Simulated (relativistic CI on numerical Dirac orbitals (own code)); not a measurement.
# Ho²⁺: one ion under different settings

Aim: see what numerical and physical settings do to the SCF, the total energy and the lowest levels of Ho²⁺.

The numbers are computed with relativistic CI on numerical Dirac orbitals (own code) version 3 (Dirac-Coulomb-Breit CI, KLI orbitals optimised for each configuration, model QED (radiative potential, 1s self-energy scaled to tabulated hydrogen-like ionisation energies), numerical settings as typed), except any that are marked as measured or tabulated.

**1. Starting point**

| Item | Value |
| --- | --- |
| ion | Ho²⁺ (Ho III) |
| nuclear charge | 67 |
| electrons | 65 |
| isotope | A = 165 |

**2. Usual settings**

Input settings:

```ini
atom Ho  Z=67  charge=2  electrons=65
nucleus A=165  rms_radius_fm=5.2022
hamiltonian dirac-coulomb  breit=on  qed=on  c_scale=1
orbitals kli  potential=per-configuration
slater_scale 1
correlation none
mixing on
grid step=0.0125 r_max=86.5
scf mixing=0.4 start=green max_iterations=150 tolerance=2e-08 node_fill=0.05
configurations
  [Xe] 4f11
  [Xe] 4f10 6s
  [Xe] 4f9 6s2
  [Kr] 4d10 4f13 5s2 5p4
end
```

Command:

```bash
$ python run_levels.py task.json out
```

One command runs all members of the session, one after another, from task.json.

Results of the run (chosen fields of its result record, rounded):

```text
status: converged
levels [i, E_cm, J2, conf, term, w_term, w_jj]:
  - [0, 0, 17, "4f10 5p6 6s", "6I", 0.9462, 0.5561]
  - [1, 1595.7836, 15, "4f10 5p6 6s", "4I", 0.6456, 0.5426]
  - [2, 5450.8423, 15, "4f10 5p6 6s", "6I", 0.6736, 0.7311]
  - [3, 5982.2969, 15, "4f11 5p6", "4I*", 0.9797, 0.7398]
  - [4, 6125.3965, 13, "4f10 5p6 6s", "6I", 0.5883, 0.7051]
  - [5, 9307.4386, 11, "4f10 5p6 6s", "6I", 0.7717, 0.6131]
  - [6, 9534.4813, 13, "4f10 5p6 6s", "4I", 0.5852, 0.5997]
  - [7, 11380.303, 13, "4f11 5p6", "4I*", 0.9937, 0.9068]
  - [8, 11651.753, 9, "4f10 5p6 6s", "6I", 0.8669, 0.3741]
  - [9, 12664.175, 11, "4f10 5p6 6s", "4I", 0.7563, 0.3995]
  - [10, 13450.113, 7, "4f10 5p6 6s", "6I", 0.9255, 0.3824]
  - [11, 14820.689, 11, "4f11 5p6", "4I*", 0.9022, 0.5211]
  - [12, 15142.728, 9, "4f10 5p6 6s", "4I", 0.8506, 0.381]
  - [13, 17271.919, 9, "4f11 5p6", "4I*", 0.7993, 0.3349]
  - "... 16 more rows left out ..."
total_energy [Ha]: -12600.625454
n_levels_all: 477
overlap: 1.52548e-11
scf_iterations: [13, 13, 13, 14]
orbital_energies [Ha]: {"1s": -2035.69, "2s": -340.952, "2p1/2": -324.463, "2p3/2": -293.055, "3s": -76.8149, "3p1/2": -69.6232, "3p3/2": -63.0526, "3d3/2": -50.7589, "3d5/2": -49.3248, "4s": -15.892, "4p1/2": -13.0346, "4p3/2": -11.5761, "4d3/2": -6.87516, "4d5/2": -6.611, "5s": -2.69731, "4f5/2": -1.00187, "4f7/2": -0.965978, "5p1/2": -1.92758, "5p3/2": -1.7428}
configurations [conf, odd, states, E_av_Ha, breit_Ha, qed_Ha]:
  - ["4f11 5p6", 1, 364, -12620.74191, 12.14, 8.172]
  - ["4f10 5p6 6s", 0, 2002, -12620.68233, 12.15, 8.173]
  - ["4f9 5p6 6s2", 1, 2002, -12620.28077, 12.15, 8.175]
  - ["4f13 5p4", 1, 210, -12618.62044, 12.13, 8.171]
scf_steps of the first configuration [iteration, E_Ha, residual, outer_eigenvalue_Ha]:
  - [1, -12589.89435, 3.04, -3.248]
  - [2, -12619.50211, 0.604, -1.982]
  - [3, -12620.43422, 0.266, -1.787]
  - [4, -12620.68372, 0.186, -1.762]
  - [5, -12620.74714, 0.0315, -1.73]
  - [6, -12620.7371, 0.0195, -1.737]
  - [7, -12620.74171, 0.000508, -1.743]
  - [8, -12620.74191, 0.000117, -1.743]
  - [9, -12620.7419, 3.44e-05, -1.743]
  - [10, -12620.7419, 1.1e-05, -1.743]
  - [11, -12620.74191, 2.48e-06, -1.743]
  - [12, -12620.74191, 5.88e-07, -1.743]
  - [13, -12620.74191, 1.07e-08, -1.743]
```

Wall time 0.39 s (1 thread, shared host).

**3. Tolerance 1e-06**

Settings: those of step 2 with these lines changed.

```diff
@@ -8,3 +8,3 @@
 grid step=0.0125 r_max=86.5
-scf mixing=0.4 start=green max_iterations=150 tolerance=2e-08 node_fill=0.05
+scf mixing=0.4 start=green max_iterations=150 tolerance=1e-06 node_fill=0.05
 configurations
```

Result record:

```text
status: converged
levels [i, E_cm, J2, conf, term, w_term]:
  - [0, 0, 17, "4f10 5p6 6s", "6I", 0.9462]
  - [1, 1595.7838, 15, "4f10 5p6 6s", "4I", 0.6456]
  - [2, 5450.8409, 15, "4f10 5p6 6s", "6I", 0.6736]
  - [3, 5982.3483, 15, "4f11 5p6", "4I*", 0.9797]
  - [4, 6125.395, 13, "4f10 5p6 6s", "6I", 0.5883]
  - [5, 9307.4362, 11, "4f10 5p6 6s", "6I", 0.7717]
  - [6, 9534.4792, 13, "4f10 5p6 6s", "4I", 0.5852]
  - [7, 11380.356, 13, "4f11 5p6", "4I*", 0.9937]
  - "... 22 more rows left out ..."
total_energy [Ha]: -12600.625454
n_levels_all: 477
overlap: 1.5255e-11
scf_iterations: [12, 11, 11, 12]
orbital_energies [Ha]: {"1s": -2035.69, "2s": -340.952, "2p1/2": -324.463, "2p3/2": -293.055, "3s": -76.8149, "3p1/2": -69.6232, "3p3/2": -63.0526, "3d3/2": -50.7589, "3d5/2": -49.3248, "4s": -15.892, "4p1/2": -13.0346, "4p3/2": -11.5761, "4d3/2": -6.87516, "4d5/2": -6.611, "5s": -2.69731, "4f5/2": -1.00187, "4f7/2": -0.965977, "5p1/2": -1.92758, "5p3/2": -1.7428}
configurations [conf, odd, states, E_av_Ha, breit_Ha, qed_Ha]:
  - ["4f11 5p6", 1, 364, -12620.74191, 12.14, 8.172]
  - ["4f10 5p6 6s", 0, 2002, -12620.68233, 12.15, 8.173]
  - ["4f9 5p6 6s2", 1, 2002, -12620.28077, 12.15, 8.175]
  - ["4f13 5p4", 1, 210, -12618.62044, 12.13, 8.171]
scf_steps of the first configuration [iteration, E_Ha, residual, outer_eigenvalue_Ha]:
  - [1, -12589.89435, 3.04, -3.248]
  - [2, -12619.50211, 0.604, -1.982]
  - [3, -12620.43422, 0.266, -1.787]
  - [4, -12620.68372, 0.186, -1.762]
  - [5, -12620.74714, 0.0315, -1.73]
  - [6, -12620.7371, 0.0195, -1.737]
  - [7, -12620.74171, 0.000508, -1.743]
  - [8, -12620.74191, 0.000117, -1.743]
  - [9, -12620.7419, 3.44e-05, -1.743]
  - [10, -12620.7419, 1.1e-05, -1.743]
  - [11, -12620.74191, 2.48e-06, -1.743]
  - [12, -12620.74191, 5.88e-07, -1.743]
```

Run time: 0.35 s. Hardware: 1 thread, shared host.

**4. QED terms off**

Input settings:

```ini
atom Ho  Z=67  charge=2  electrons=65
nucleus A=165  rms_radius_fm=5.2022
hamiltonian dirac-coulomb  breit=on  qed=off  c_scale=1
orbitals kli  potential=per-configuration
slater_scale 1
correlation none
mixing on
grid step=0.0125 r_max=86.5
scf mixing=0.4 start=green max_iterations=150 tolerance=2e-08 node_fill=0.05
configurations
  [Xe] 4f11
  [Xe] 4f10 6s
  [Xe] 4f9 6s2
  [Kr] 4d10 4f13 5s2 5p4
end
```

Result record:

```text
status: converged
levels [i, E_cm, J2, conf, term, w_term]:
  - [0, 0, 17, "4f10 5p6 6s", "6I", 0.9466]
  - [1, 1595.1933, 15, "4f10 5p6 6s", "4I", 0.6448]
  - [2, 5427.2854, 15, "4f10 5p6 6s", "6I", 0.6726]
  - [3, 6099.7339, 13, "4f10 5p6 6s", "6I", 0.5895]
  - [4, 6230.6329, 15, "4f11 5p6", "4I*", 0.9798]
  - [5, 9267.8948, 11, "4f10 5p6 6s", "6I", 0.7727]
  - [6, 9497.3842, 13, "4f10 5p6 6s", "4I", 0.5865]
  - [7, 11603.333, 13, "4f11 5p6", "4I*", 0.9938]
  - "... 22 more rows left out ..."
total_energy [Ha]: -12608.798427
n_levels_all: 477
overlap: 1.52548e-11
scf_iterations: [13, 13, 13, 14]
orbital_energies [Ha]: {"1s": -2035.69, "2s": -340.952, "2p1/2": -324.463, "2p3/2": -293.055, "3s": -76.8149, "3p1/2": -69.6232, "3p3/2": -63.0526, "3d3/2": -50.7589, "3d5/2": -49.3248, "4s": -15.892, "4p1/2": -13.0346, "4p3/2": -11.5761, "4d3/2": -6.87516, "4d5/2": -6.611, "5s": -2.69731, "4f5/2": -1.00187, "4f7/2": -0.965978, "5p1/2": -1.92758, "5p3/2": -1.7428}
configurations [conf, odd, states, E_av_Ha, breit_Ha, qed_Ha]:
  - ["4f11 5p6", 1, 364, -12620.74191, 12.14, 0]
  - ["4f10 5p6 6s", 0, 2002, -12620.68233, 12.15, 0]
  - ["4f9 5p6 6s2", 1, 2002, -12620.28077, 12.15, 0]
  - ["4f13 5p4", 1, 210, -12618.62044, 12.13, 0]
scf_steps of the first configuration [iteration, E_Ha, residual, outer_eigenvalue_Ha]:
  - [1, -12589.89435, 3.04, -3.248]
  - [2, -12619.50211, 0.604, -1.982]
  - [3, -12620.43422, 0.266, -1.787]
  - [4, -12620.68372, 0.186, -1.762]
  - [5, -12620.74714, 0.0315, -1.73]
  - [6, -12620.7371, 0.0195, -1.737]
  - [7, -12620.74171, 0.000508, -1.743]
  - [8, -12620.74191, 0.000117, -1.743]
  - [9, -12620.7419, 3.44e-05, -1.743]
  - [10, -12620.7419, 1.1e-05, -1.743]
  - [11, -12620.74191, 2.48e-06, -1.743]
  - [12, -12620.74191, 5.88e-07, -1.743]
  - [13, -12620.74191, 1.07e-08, -1.743]
```

Run time: 0.33 s. Hardware: 1 thread, shared host.

**5. Start potential bare**

Input settings:

```ini
atom Ho  Z=67  charge=2  electrons=65
nucleus A=165  rms_radius_fm=5.2022
hamiltonian dirac-coulomb  breit=on  qed=on  c_scale=1
orbitals kli  potential=per-configuration
slater_scale 1
correlation none
mixing on
grid step=0.0125 r_max=86.5
scf mixing=0.4 start=bare max_iterations=150 tolerance=2e-08 node_fill=0.05
configurations
  [Xe] 4f11
  [Xe] 4f10 6s
  [Xe] 4f9 6s2
  [Kr] 4d10 4f13 5s2 5p4
end
```

Result record:

```text
status: converged
levels [i, E_cm, J2, conf, term, w_term]:
  - [0, 0, 17, "4f10 5p6 6s", "6I", 0.9462]
  - [1, 1595.7836, 15, "4f10 5p6 6s", "4I", 0.6456]
  - [2, 5450.8423, 15, "4f10 5p6 6s", "6I", 0.6736]
  - [3, 5982.2972, 15, "4f11 5p6", "4I*", 0.9797]
  - [4, 6125.3965, 13, "4f10 5p6 6s", "6I", 0.5883]
  - [5, 9307.4386, 11, "4f10 5p6 6s", "6I", 0.7717]
  - [6, 9534.4813, 13, "4f10 5p6 6s", "4I", 0.5852]
  - [7, 11380.303, 13, "4f11 5p6", "4I*", 0.9937]
  - "... 22 more rows left out ..."
total_energy [Ha]: -12600.625454
n_levels_all: 477
overlap: 1.52547e-11
scf_iterations: [25, 21, 18, 30]
orbital_energies [Ha]: {"1s": -2035.69, "2s": -340.952, "2p1/2": -324.463, "2p3/2": -293.055, "3s": -76.8149, "3p1/2": -69.6232, "3p3/2": -63.0526, "3d3/2": -50.7589, "3d5/2": -49.3248, "4s": -15.892, "4p1/2": -13.0346, "4p3/2": -11.5761, "4d3/2": -6.87516, "4d5/2": -6.611, "5s": -2.69731, "4f5/2": -1.00187, "4f7/2": -0.965978, "5p1/2": -1.92758, "5p3/2": -1.7428}
configurations [conf, odd, states, E_av_Ha, breit_Ha, qed_Ha]:
  - ["4f11 5p6", 1, 364, -12620.74191, 12.14, 8.172]
  - ["4f10 5p6 6s", 0, 2002, -12620.68233, 12.15, 8.173]
  - ["4f9 5p6 6s2", 1, 2002, -12620.28077, 12.15, 8.175]
  - ["4f13 5p4", 1, 210, -12618.62044, 12.13, 8.171]
scf_steps of the first configuration [iteration, E_Ha, residual, outer_eigenvalue_Ha]:
  - [1, -11056.2778, 17.3, -91.33]
  - [2, -12147.76503, 10.6, -42.86]
  - [3, -12287.59867, 11.5, -1.8]
  - [4, -12382.36877, 8.95, -2.298]
  - [5, -12618.26002, 1, -1.369]
  - [6, -12607.31726, 2.27, -1.507]
  - [7, -12620.2563, 0.43, -1.59]
  - [8, -12620.25748, 0.43, -1.59]
  - [9, -12620.27172, 0.423, -1.59]
  - [10, -12619.59543, 0.365, -1.866]
  - ["...", "...", "...", "..."]
  - [16, -12620.74581, 0.032, -1.754]
  - [17, -12620.7401, 0.00778, -1.742]
  - [18, -12620.74214, 0.00112, -1.743]
  - [19, -12620.74197, 0.000292, -1.743]
  - [20, -12620.74194, 0.000136, -1.743]
  - [21, -12620.74191, 1.49e-06, -1.743]
  - [22, -12620.74191, 3.77e-06, -1.743]
  - [23, -12620.74191, 2.24e-07, -1.743]
  - [24, -12620.74191, 4.77e-08, -1.743]
  - [25, -12620.74191, 1.59e-08, -1.743]
```

Wall time 0.55 s (1 thread, shared host).

**6. Node fill 5**

Settings: those of step 5 with these lines changed.

```diff
@@ -8,3 +8,3 @@
 grid step=0.0125 r_max=86.5
-scf mixing=0.4 start=bare max_iterations=150 tolerance=2e-08 node_fill=0.05
+scf mixing=0.4 start=green max_iterations=70 tolerance=2e-08 node_fill=5
 configurations
```

Result record:

```text
status: converged
levels [i, E_cm, J2, conf, term, w_term]:
  - [0, 0, 17, "4f10 5p6 6s", "6I", 0.8947]
  - [1, 1537.6271, 15, "4f10 5p6 6s", "4I", 0.6723]
  - [2, 7652.2625, 15, "4f10 5p6 6s", "6I", 0.7289]
  - [3, 8421.4943, 13, "4f10 5p6 6s", "6I", 0.4953]
  - [4, 10545.741, 15, "4f11 5p6", "4I*", 0.9537]
  - [5, 12573.821, 11, "4f10 5p6 6s", "6I", 0.6791]
  - [6, 12614.679, 13, "4f10 5p6 6s", "4I", 0.4808]
  - [7, 15257.075, 9, "4f10 5p6 6s", "6I", 0.6983]
  - "... 22 more rows left out ..."
total_energy [Ha]: -12599.775367
n_levels_all: 477
overlap: 7.00178e-12
scf_iterations: [14, 14, 14, 19]
orbital_energies [Ha]: {"1s": -2026.15, "2s": -336.89, "2p1/2": -319.735, "2p3/2": -288.716, "3s": -75.3074, "3p1/2": -67.9754, "3p3/2": -61.5478, "3d3/2": -49.1403, "3d5/2": -47.7551, "4s": -15.4314, "4p1/2": -12.5675, "4p3/2": -11.1418, "4d3/2": -6.48382, "4d5/2": -6.23019, "5s": -2.54813, "4f5/2": -0.775283, "4f7/2": -0.744325, "5p1/2": -1.79266, "5p3/2": -1.61721}
configurations [conf, odd, states, E_av_Ha, breit_Ha, qed_Ha]:
  - ["4f11 5p6", 1, 364, -12619.69993, 12, 8.147]
  - ["4f10 5p6 6s", 0, 2002, -12619.66582, 12, 8.147]
  - ["4f9 5p6 6s2", 1, 2002, -12619.28171, 12.01, 8.149]
  - ["4f13 5p4", 1, 210, -12617.55845, 11.99, 8.146]
scf_steps of the first configuration [iteration, E_Ha, residual, outer_eigenvalue_Ha]:
  - [1, -12589.89435, 3.5, -3.248]
  - [2, -12619.18403, 0.688, -1.824]
  - [3, -12619.92597, 0.359, -1.697]
  - [4, -12619.5861, 0.0512, -1.586]
  - [5, -12619.84534, 0.0525, -1.615]
  - [6, -12619.69122, 0.00325, -1.619]
  - [7, -12619.70179, 0.000649, -1.617]
  - [8, -12619.69979, 4.19e-05, -1.617]
  - [9, -12619.70023, 0.00011, -1.617]
  - [10, -12619.69993, 5.55e-06, -1.617]
  - [11, -12619.69992, 5.67e-06, -1.617]
  - [12, -12619.69993, 1.53e-07, -1.617]
  - [13, -12619.69993, 8.59e-08, -1.617]
  - [14, -12619.69993, 2.42e-09, -1.617]
```

Wall time 0.38 s (1 thread, shared host).

This setting is unsound; the numbers are not properties of the ion.

**7. The runs side by side**

| setting | total energy less usual (Ha) | largest shift of a level among the lowest eight of both runs, same label and place (cm⁻¹) | SCF iterations | time | lowest level | kind of change |
| --- | --- | --- | --- | --- | --- | --- |
| usual | 0 | 0 | 53 | 0.39 s | 4f10 5p6 6s 6I17/2 | - |
| tolerance 1e-06 | -1.25e-07 | 0.0538 | 46 | 0.35 s | 4f10 5p6 6s 6I17/2 | numerical |
| QED terms off | -8.17 | 248 | 53 | 0.33 s | 4f10 5p6 6s 6I17/2 | model term |
| start potential bare | 0 | 0 | 94 | 0.55 s | 4f10 5p6 6s 6I17/2 | numerical |
| node fill 5 | 0.85 | 4560 | 61 | 0.38 s | 4f10 5p6 6s 6I17/2 | unsound |

**8. Results**

| quantity | value |
| --- | --- |
| lowest level, usual settings | 4f10 5p6 6s 6I17/2 |
| total energy | -12600.6255 Ha |
| first excitation | 1595.8 cm⁻¹ |

In words: Among the runs whose levels can be followed, they move most under «node fill 5» (unsound), by up to 4560 cm⁻¹. No visible change in the result comes from «tolerance 1e-06» or «start potential bare». «Start potential bare» costs 94 SCF iterations against 53. Only the listed configurations are in the model. The computed lowest level is not of the first configuration typed, so it may not be the ion's true ground level. In a near-neutral ion this small CI can misplace whole configurations by 10,000 cm⁻¹ or more, above all where the count of f electrons changes.
